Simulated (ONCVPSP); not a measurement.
# Pa: generating and testing an ONCV potential

Do these settings give a usable potential? It is generated, then checked for transferability, scattering, ghosts and hardness.

The numbers are computed with ONCVPSP 4.0.1.1 (patched build) (PBEsol, scalar-relativistic, spin-unpolarised reference atom).

**1. Starting point**

Typed settings, in words:

```
element                 : protactinium (Pa, Z = 91)
type                    : optimised norm-conserving Vanderbilt (ONCV)
frozen core             : [Xe] 4f14 5d10
valence charge          : 13
reference configuration : 5f2 6s2 6p6 6d1 7s2
partial waves           : 6s+7s: rc 2.30 bohr, ncon 3, nbas 8, qcut 5 1/bohr, 2 projectors; 6p: rc 1.95 bohr, ncon 4, nbas 8, qcut 3.3 1/bohr, 2 projectors, debl 2 Ha; 6d: rc 3.90 bohr, ncon 5, nbas 10, qcut 4.3 1/bohr, 2 projectors, debl 1.1 Ha; 5f: rc 1.75 bohr, ncon 5, nbas 10, qcut 9.8 1/bohr, 3 projectors, debl 0.9 Ha
local potential         : polynomial inside 1.60 bohr (lpopt 5, dvloc0 7 Ha)
core correction         : not asked for
```

The nodes and maxima of the atom's own shells, from an earlier all-electron run, set the scale for the radii.

All-electron outer shells of the reference configuration (PBEsol, scalar-relativistic, ld1.x):

```json
{"shell": "5d", "level (eV)": "-93.07", "outermost node (bohr)": "0.43", "outermost maximum (bohr)": "0.82"}
{"shell": "6s", "level (eV)": "-45.73", "outermost node (bohr)": "0.80", "outermost maximum (bohr)": "1.39"}
{"shell": "6p", "level (eV)": "-22.42", "outermost node (bohr)": "0.91", "outermost maximum (bohr)": "1.65"}
{"shell": "7s", "level (eV)": "-4.19", "outermost node (bohr)": "1.79", "outermost maximum (bohr)": "3.54"}
{"shell": "6d", "level (eV)": "-2.39", "outermost node (bohr)": "1.10", "outermost maximum (bohr)": "2.46"}
{"shell": "5f", "level (eV)": "-2.37", "outermost node (bohr)": "0.45", "outermost maximum (bohr)": "1.11"}
{"shell": "7p", "level (eV)": "-1.14", "outermost node (bohr)": "2.27", "outermost maximum (bohr)": "4.96"}
```

**2. Generation**

The input, Pa.dat:

```
# ATOM AND REFERENCE CONFIGURATION
# atsym  z   nc   nv     iexc    psfile
  Pa 91.00   13    5  -116133      upf
#
#   n    l    f
    1    0    2.00
    2    0    2.00
    2    1    6.00
    3    0    2.00
    3    1    6.00
    3    2   10.00
    4    0    2.00
    4    1    6.00
    4    2   10.00
    4    3   14.00
    5    0    2.00
    5    1    6.00
    5    2   10.00
    5    3    2.00
    6    0    2.00
    6    1    6.00
    6    2    1.00
    7    0    2.00
#
# PSEUDOPOTENTIAL AND OPTIMIZATION
# lmax
    3
#
#   l,   rc,      ep,       ncon, nbas, qcut
    0    2.30    0.00    3    8    5.00
    1    1.95    0.00    4    8    3.30
    2    3.90    0.00    5   10    4.30
    3    1.75    0.00    5   10    9.80
#
# LOCAL POTENTIAL
# lloc, lpopt,  rc(5),   dvloc0
    4    5    1.60    7.00
#
# VANDERBILT-KLEINMAN-BYLANDER PROJECTORs
# l, nproj, debl
    0    2    1.60
    1    2    2.00
    2    2    1.10
    3    3    0.90
#
# MODEL CORE CHARGE
# icmod, fcfact, rcfact
    0    0.00    0.00
#
# LOG DERIVATIVE ANALYSIS
# epsh1, epsh2, depsh
   -3.00    5.00    0.02
#
# OUTPUT GRID
# rlmax, drl
    6.00    0.01
#
# TEST CONFIGURATIONS
# ncnf
    4
# nvcnf
#   n    l    f
    5
    5    3    2.00
    6    0    2.00
    6    1    6.00
    6    2    1.00
    7    0    1.00
#
    5
    5    3    2.00
    6    0    2.00
    6    1    6.00
    6    2    1.00
    7    0    0.00
#
    5
    5    3    2.00
    6    0    2.00
    6    1    6.00
    6    2    0.00
    7    0    0.00
#
    5
    5    3    2.00
    6    0    2.00
    6    1    6.00
    6    2    1.00
    7    0    1.50
#
```

Started as:

```bash
$ oncvpsp.x < Pa.dat > Pa.out
```

Output in Pa.out (without the consistency checks and plot data):

```text
ONCVPSP  (Optimized Norm-Conservinng Vanderbilt PSeudopotential)
scalar-relativistic version 4.0.1.1, modified

#   n    l    f        energy (Ha)
    1    0    2.00    -4.1533382E+03
    2    0    2.00    -7.7331958E+02
    2    1    6.00    -6.4451133E+02
    3    0    2.00    -1.9448107E+02
    3    1    6.00    -1.5864415E+02
    3    2   10.00    -1.2711949E+02
    4    0    2.00    -4.9167134E+01
    4    1    6.00    -3.7461409E+01
    4    2   10.00    -2.5533625E+01
    4    3   14.00    -1.2821941E+01
    5    0    2.00    -1.0827069E+01
    5    1    6.00    -7.2336456E+00
    5    2   10.00    -3.4202434E+00
    5    3    2.00    -8.7181502E-02
    6    0    2.00    -1.6805919E+00
    6    1    6.00    -8.2376869E-01
    6    2    1.00    -8.7697156E-02
    7    0    2.00    -1.5412725E-01

Reference configufation results
  iterations    25
  all-electron total energy (Ha)   -2.71992150D+04

Begin loop to  construct optimized pseudo wave functions
and semi-local pseudopoentials for all angular momenta

Calculating optimized projector #   1

 for l=   0

    Fraction of norm inside rc  0.936976
    Optimizing pswf for qcut=   5.01 a_B^-1,  ecut=  12.53 Ha
    Residual kinetic energy error=  5.51D-06 Ha

    Energy error per electron        Cutoff
         Ha          eV             Ha
         0.01000     0.27211        6.66
         0.00100     0.02721        8.86
         0.00010     0.00272       10.66
         0.00001     0.00027       12.13

Calculating optimized projector #   2

 for l=   0

    Fraction of norm inside rc  0.064567
    Optimizing pswf for qcut=   5.01 a_B^-1,  ecut=  12.53 Ha
    Residual kinetic energy error=  4.85D-06 Ha

    Energy error per electron        Cutoff
         Ha          eV             Ha
         0.01000     0.27211        5.23
         0.00100     0.02721        8.34
         0.00010     0.00272       10.45
         0.00001     0.00027       12.01

   Wellstate for l =  1  n =  8
     eigenvalue =   1.1762
     asymptotic potential =   1.6762
     half-point radius =  4.8081

Calculating optimized projector #   1

 for l=   1

    Fraction of norm inside rc  0.602696
    Optimizing pswf for qcut=   3.29 a_B^-1,  ecut=   5.43 Ha
    Residual kinetic energy error=  1.43D-02 Ha

    Energy error per electron        Cutoff
         Ha          eV             Ha
         0.01000     0.27211        6.98
         0.00100     0.02721       45.53
         0.00010     0.00272       54.85
         0.00001     0.00027       72.86

Calculating optimized projector #   2

 for l=   1

    Fraction of norm inside rc  0.082379
    Optimizing pswf for qcut=   3.29 a_B^-1,  ecut=   5.43 Ha
    Residual kinetic energy error=  1.11D-02 Ha

    Energy error per electron        Cutoff
         Ha          eV             Ha
         0.01000     0.27211        5.94
         0.00100     0.02721       16.89
         0.00010     0.00272       42.91
         0.00001     0.00027       67.04

   Wellstate for l =  2  n =  8
     eigenvalue =   1.0123
     asymptotic potential =   1.5123
     half-point radius =  6.2484

Calculating optimized projector #   1

 for l=   2

    Fraction of norm inside rc  0.720602
    Optimizing pswf for qcut=   4.30 a_B^-1,  ecut=   9.23 Ha
    Residual kinetic energy error=  2.17D-09 Ha

    Energy error per electron        Cutoff
         Ha          eV             Ha
         0.01000     0.27211        3.22
         0.00100     0.02721        4.56
         0.00010     0.00272        5.72
         0.00001     0.00027        6.67

Calculating optimized projector #   2

 for l=   2

    Fraction of norm inside rc  0.358291
    Optimizing pswf for qcut=   4.30 a_B^-1,  ecut=   9.23 Ha
    Residual kinetic energy error=  1.47D-07 Ha

    Energy error per electron        Cutoff
         Ha          eV             Ha
         0.01000     0.27211        4.09
         0.00100     0.02721        5.26
         0.00010     0.00272        6.26
         0.00001     0.00027        6.94

   Wellstate for l =  3  n =  6
     eigenvalue =   0.8128
     asymptotic potential =   1.3128
     half-point radius =  4.0774

   Wellstate for l =  3  n =  7
     eigenvalue =   1.7128
     asymptotic potential =   2.2128
     half-point radius =  4.4096

Calculating optimized projector #   1

 for l=   3

    Fraction of norm inside rc  0.672482
    Optimizing pswf for qcut=   9.79 a_B^-1,  ecut=  47.94 Ha
    Residual kinetic energy error=  6.03D-06 Ha

    Energy error per electron        Cutoff
         Ha          eV             Ha
         0.01000     0.27211       31.72
         0.00100     0.02721       37.89
         0.00010     0.00272       42.64
         0.00001     0.00027       47.79

Calculating optimized projector #   2

 for l=   3

    Fraction of norm inside rc  0.131637
    Optimizing pswf for qcut=   9.79 a_B^-1,  ecut=  47.94 Ha
    Residual kinetic energy error=  5.50D-06 Ha

    Energy error per electron        Cutoff
         Ha          eV             Ha
         0.01000     0.27211       29.76
         0.00100     0.02721       37.01
         0.00010     0.00272       42.38
         0.00001     0.00027       47.26

Calculating optimized projector #   3

 for l=   3

    Fraction of norm inside rc  0.087312
    Optimizing pswf for qcut=   9.79 a_B^-1,  ecut=  47.94 Ha
    Residual kinetic energy error=  1.28D-05 Ha

    Energy error per electron        Cutoff
         Ha          eV             Ha
         0.01000     0.27211       30.80
         0.00100     0.02721       38.21
         0.00010     0.00272       43.80
         0.00001     0.00027       48.78

Construct Vanderbilt / Kleinmman-Bylander projectors

B matrix Hermiticity error, ll=   0
   1   2    1.4307E-04

  Orthonormal projector coefficients  3.4466E+00  1.0204E+00

B matrix Hermiticity error, ll=   1
   1   2   -2.1065E-04

  Orthonormal projector coefficients  4.1481E+00  1.9896E+00

B matrix Hermiticity error, ll=   2
   1   2   -5.1888E-05

  Orthonormal projector coefficients  1.3606E+00  3.0916E-01

B matrix Hermiticity error, ll=   3
   1   2    1.4030E-04
   1   3   -2.4059E-04
   2   3    7.1729E-05

  Orthonormal projector coefficients -1.2902E+01 -7.0287E+00 -1.7885E+00

Pseudoatom total energy  -43.090092

Diagnostic tests using Vanderbilt-Kleinman-Bylander pseudopotentials
  1 or more projectors used as specified by nproj input data

   l    rcore       rmatch      e in        delta e   norm test  slope test

   0   2.3012240   2.3710941  -1.6805919   0.0000141   1.0001473   1.0001500
   0   2.3012240   2.3710941  -0.1541273   0.0000027   1.0000398   1.0000242

   1   1.9580033   2.0174525  -0.8237687  -0.0000051   1.0000918   1.0001083
   1   1.9580033   2.0174525   1.1762313   0.0000046   1.0003641   1.0003641

   2   3.9190353   4.0380257  -0.0876972  -0.0000000   1.0000216   1.0000241
   2   3.9190353   4.0380257   1.0123028   0.0000049   1.0000722   1.0000722

   3   1.7581250   1.8115055  -0.0871815   0.0000042   1.0001471   1.0001315
   3   1.7581250   1.8115055   0.8128185  -0.0000014   1.0003302   1.0003302
   3   1.7581250   1.8115055   1.7128185   0.0000260   1.0003865   1.0003865

 Testing for bound ghosts
   n   l    E NL Schr. Eq   E Basis Diag.   E Cutoff

   1   0       -1.680578       -1.680577     49.95
   2   0       -0.154125       -0.131551     49.95

   2   1       -0.823774       -0.823579     78.83

   3   2       -0.087697       -0.087534     36.10

   4   3       -0.087177       -0.083631    239.46

 Testing for highly-localized positive-energy ghosts
       l    <radius>/rc     E Basis Diag.   E Cutoff

       0        0.887624        4.477573     49.95  WARNING - GHOST(+)

Test configuration 0

   n   l     f        eae           eps        diff
   1   0  2.0000-4153.33822956
   2   0  2.0000 -773.31957724
   2   1  6.0000 -644.51133457
   3   0  2.0000 -194.48106776
   3   1  6.0000 -158.64415381
   3   2 10.0000 -127.11949272
   4   0  2.0000  -49.16713365
   4   1  6.0000  -37.46140868
   4   2 10.0000  -25.53362477
   4   3 14.0000  -12.82194062
   5   0  2.0000  -10.82706867
   5   1  6.0000   -7.23364562
   5   2 10.0000   -3.42024342
   5   3  2.0000   -0.08718150   -0.08717732    4.18D-06
   6   0  2.0000   -1.68059191   -1.68057780    1.41D-05
   6   1  6.0000   -0.82376869   -0.82377381   -5.12D-06
   6   2  1.0000   -0.08769716   -0.08769720   -4.21D-08
   7   0  2.0000   -0.15412725   -0.15412455    2.70D-06

    Total energies and differences
      AE_ref= -2.71992150D+04  AE_tst= -2.71992150D+04  dif=  0.00D+00
      PS_ref= -4.30900921D+01  PS_tst= -4.30900921D+01  dif=  6.39D-14
      PSP excitation error= -6.39D-14

Test configuration 1

   n   l     f        eae           eps        diff
   1   0  2.0000-4153.55838267
   2   0  2.0000 -773.53878653
   2   1  6.0000 -644.73056664
   3   0  2.0000 -194.69990156
   3   1  6.0000 -158.86298916
   3   2 10.0000 -127.33831217
   4   0  2.0000  -49.38605239
   4   1  6.0000  -37.68032934
   4   2 10.0000  -25.75252683
   4   3 14.0000  -13.04080077
   5   0  2.0000  -11.04587241
   5   1  6.0000   -7.45247792
   5   2 10.0000   -3.63912882
   5   3  2.0000   -0.30500545   -0.30539827   -3.93D-04
   6   0  2.0000   -1.90040833   -1.90062171   -2.13D-04
   6   1  6.0000   -1.04336578   -1.04332860    3.72D-05
   6   2  1.0000   -0.28828608   -0.28816817    1.18D-04
   7   0  1.0000   -0.33657577   -0.33660329   -2.75D-05

    Total energies and differences
      AE_ref= -2.71992150D+04  AE_tst= -2.71989714D+04  dif=  2.44D-01
      PS_ref= -4.30900921D+01  PS_tst= -4.28463672D+01  dif=  2.44D-01
      PSP excitation error= -1.44D-04

Test configuration 2

   n   l     f        eae           eps        diff
   1   0  2.0000-4153.81347927
   2   0  2.0000 -773.79262945
   2   1  6.0000 -644.98443323
   3   0  2.0000 -194.95318548
   3   1  6.0000 -159.11627169
   3   2 10.0000 -127.59158583
   4   0  2.0000  -49.63937858
   4   1  6.0000  -37.93364578
   4   2 10.0000  -26.00581164
   4   3 14.0000  -13.29402603
   5   0  2.0000  -11.29883069
   5   1  6.0000   -7.70539877
   5   2 10.0000   -3.89198961
   5   3  2.0000   -0.55497028   -0.55598304   -1.01D-03
   6   0  2.0000   -2.15356134   -2.15416328   -6.02D-04
   6   1  6.0000   -1.29443946   -1.29439177    4.77D-05
   6   2  1.0000   -0.51360757   -0.51330284    3.05D-04

    Total energies and differences
      AE_ref= -2.71992150D+04  AE_tst= -2.71985373D+04  dif=  6.78D-01
      PS_ref= -4.30900921D+01  PS_tst= -4.24120094D+01  dif=  6.78D-01
      PSP excitation error= -3.96D-04

Test configuration 3

psatom: WARNING lschvkbb convergence error n,l,iter=   4   3   3
ea(ii),et,emin,emax -8.717732E-02 -9.589505E-02 -9.589505E-02 -9.589505E-02
run_config: WARNING for fully non-local PS atom, stg. 1
 WARNING no output for configuration 4

Test configuration 4

   n   l     f        eae           eps        diff
   1   0  2.0000-4153.44337270
   2   0  2.0000 -773.42428615
   2   1  6.0000 -644.61605452
   3   0  2.0000 -194.58561342
   3   1  6.0000 -158.74870060
   3   2 10.0000 -127.22403053
   4   0  2.0000  -49.27172669
   4   1  6.0000  -37.56600396
   4   2 10.0000  -25.63821226
   4   3 14.0000  -12.92650951
   5   0  2.0000  -10.93163363
   5   1  6.0000   -7.33823190
   5   2 10.0000   -3.52486811
   5   3  2.0000   -0.19148665   -0.19165736   -1.71D-04
   6   0  2.0000   -1.78574067   -1.78582282   -8.21D-05
   6   1  6.0000   -0.92898964   -0.92897032    1.93D-05
   6   2  1.0000   -0.18429267   -0.18424033    5.23D-05
   7   0  1.5000   -0.24290112   -0.24291016   -9.04D-06

    Total energies and differences
      AE_ref= -2.71992150D+04  AE_tst= -2.71991160D+04  dif=  9.90D-02
      PS_ref= -4.30900921D+01  PS_tst= -4.29910756D+01  dif=  9.90D-02
      PSP excitation error= -5.90D-05
```

Run time: 10 s. Hardware: 1 thread of Neoverse-N1, shared host.

All-electron and pseudo partial waves u(r) = r·R(r), from the program's wave files:

```
r (bohr)    6s AE   6s PS
   0.195   0.1979  0.1155
   0.390  -0.1247  0.2501
   0.585  -0.5367  0.4099
   0.780  -0.0543  0.5824
   0.975   0.5347  0.7404
   1.170   0.8826  0.8527
   1.365   0.9881  0.8972
   1.560   0.9393  0.8692
   1.755   0.8162  0.7824
   1.950   0.6707  0.6609
   2.145   0.5309  0.5299
   2.340   0.4094  0.4093
   2.535   0.3098  0.3098
   2.730   0.2313  0.2312
   2.925   0.1709  0.1708
   3.120   0.1252  0.1252
   3.315   0.0912  0.0912
   3.510   0.0662  0.0662
   3.705   0.0478  0.0478
   3.900   0.0344  0.0344
   4.095   0.0247  0.0247
   4.290   0.0177  0.0177
   4.485   0.0126  0.0126
   4.680   0.0090  0.0090
   4.875   0.0064  0.0064
   5.070   0.0046  0.0046
```

**3. The configuration tests of the same run**

1 test gave no usable energy difference (5f2 6s2 6p6 6d0 7s0).

Energies count from the reference configuration 5f2 6s2 6p6 6d1 7s2; the error is all-electron less pseudo.

```csv
valence configuration,charge,ΔE all-electron (eV),error AE − PS (meV)
5f2 6s2 6p6 6d1 7s1,+1,6.628,-3.9
5f2 6s2 6p6 6d1 7s0,+2,18.441,-11
5f2 6s2 6p6 6d1 7s1.5,+0.5,2.693,-1.6
```

**4. Does it scatter like the atom?**

Taken from the files of the generation run. The phase is arctan(r·R′/R) of the radial function R, unwrapped, with energies in Ha. A pole is an energy at which the radial function vanishes at the test radius. The pseudo phase is shifted by a multiple of π to meet the all-electron one at the reference energy. Levels narrower than the energy grid can be missing from the poles. The last column is the largest difference on the grid between −0.5 and +0.5 Ha.

```tsv
channel	radius (bohr)	reference (Ha)	poles AE	poles PS	window around the reference with phases within 0.05 rad (Ha)	largest difference near zero (rad)
s	2.33	-0.15	-1.39, 3.87	-1.39, 3.49	below 3.8	0.000
p	1.98	-0.82	0.77	0.77	below 3.6	0.000
d	3.97	-0.09	0.08, 1.61, 4.05	0.08, 1.61, 3.81	below 2.4	0.000
f	1.78	-0.09	0.73	0.73	the whole range	0.000
```

Phases (rad) along the scan:

```
E (Ha)    d AE     d PS    s AE    s PS
 -2.98   1.454    1.454   1.243   1.243
 -2.54   1.443    1.443   1.110   1.110
 -2.10   1.427    1.427   0.413   0.414
 -1.66   1.405    1.405  -1.364  -1.364
 -1.22   1.370    1.370  -1.638  -1.638
 -0.78   1.295    1.295  -1.761  -1.761
 -0.34   0.930    0.930  -1.884  -1.884
  0.10  -1.593   -1.593  -2.090  -2.090
  0.54  -2.414   -2.415  -2.632  -2.633
  0.98  -4.473   -4.473  -3.743  -3.746
  1.42  -4.668   -4.668  -4.273  -4.277
  1.86  -4.766   -4.767  -4.465  -4.469
  2.30  -4.933   -4.948  -4.561  -4.566
  2.74  -7.158   -7.338  -4.620  -4.629
  3.18  -7.721   -7.748  -4.662  -4.678
  3.62  -7.808   -7.829  -4.696  -4.729
  4.06  -7.855   -7.887  -4.725  -4.829
  4.50  -7.900   -7.991  -4.754  -7.451
  4.94  -7.977  -10.252  -4.785  -7.794
```

**5. Plane-wave cutoff and ghosts**

Read off the output, the cutoffs (Ha) at which the residual kinetic energy of the hardest occupied pseudo-wave falls to 1 and 0.1 mHa per electron: 46 Ha and 55 Ha.

The program's own ghost test: no bound ghost flagged; GHOST(+) flagged for s at 121.8 eV.

Cutoff (Ha) at which the first wave of each channel reaches a given error (Ha per electron):

```
  error     s     p    d     f
1.0e-02   6.7   7.0  3.2  31.7
3.2e-03   8.0  25.4  3.9  35.0
1.0e-03   8.9  45.5  4.6  37.9
3.2e-04   9.8  51.1  5.1  40.6
1.0e-04  10.7  54.8  5.7  42.6
3.2e-05  11.4  59.4  6.3  44.7
1.0e-05  12.1  72.9  6.7  47.8
```

**6. Results**

```
                                                quantity                                               value
  cutoffs for 1 and 0.1 mHa per electron, occupied waves                                     46 Ha and 55 Ha
                                            bound ghosts                                          none found
                                          GHOST(+) flags                                         s at 122 eV
                            largest test error (AE − PS)  -11 meV, for 5f2 6s2 6p6 6d1 7s0 (1 test unsolved)
largest phase difference near zero energy, channels read                                           0.000 rad
```

The worst unpolarised test, 5f2 6s2 6p6 6d1 7s0, is off by 11 meV on 18.4 eV; by total energies transferability rates as good where solved. Of the tests 1 gave no usable energy difference, which is a warning in itself. By its cutoff, 46 Ha for the looser tolerance, it is hard. At the looser tolerance the 6p wave is the slowest; 5f needs 38 Ha. No bound ghost shows below the valence levels. Near zero energy the phases of the channels with partial waves agree within 0.001 rad. The program also flags highly localised states, GHOST(+) (s). These are tests on the free atom; a crystal test is still owed.
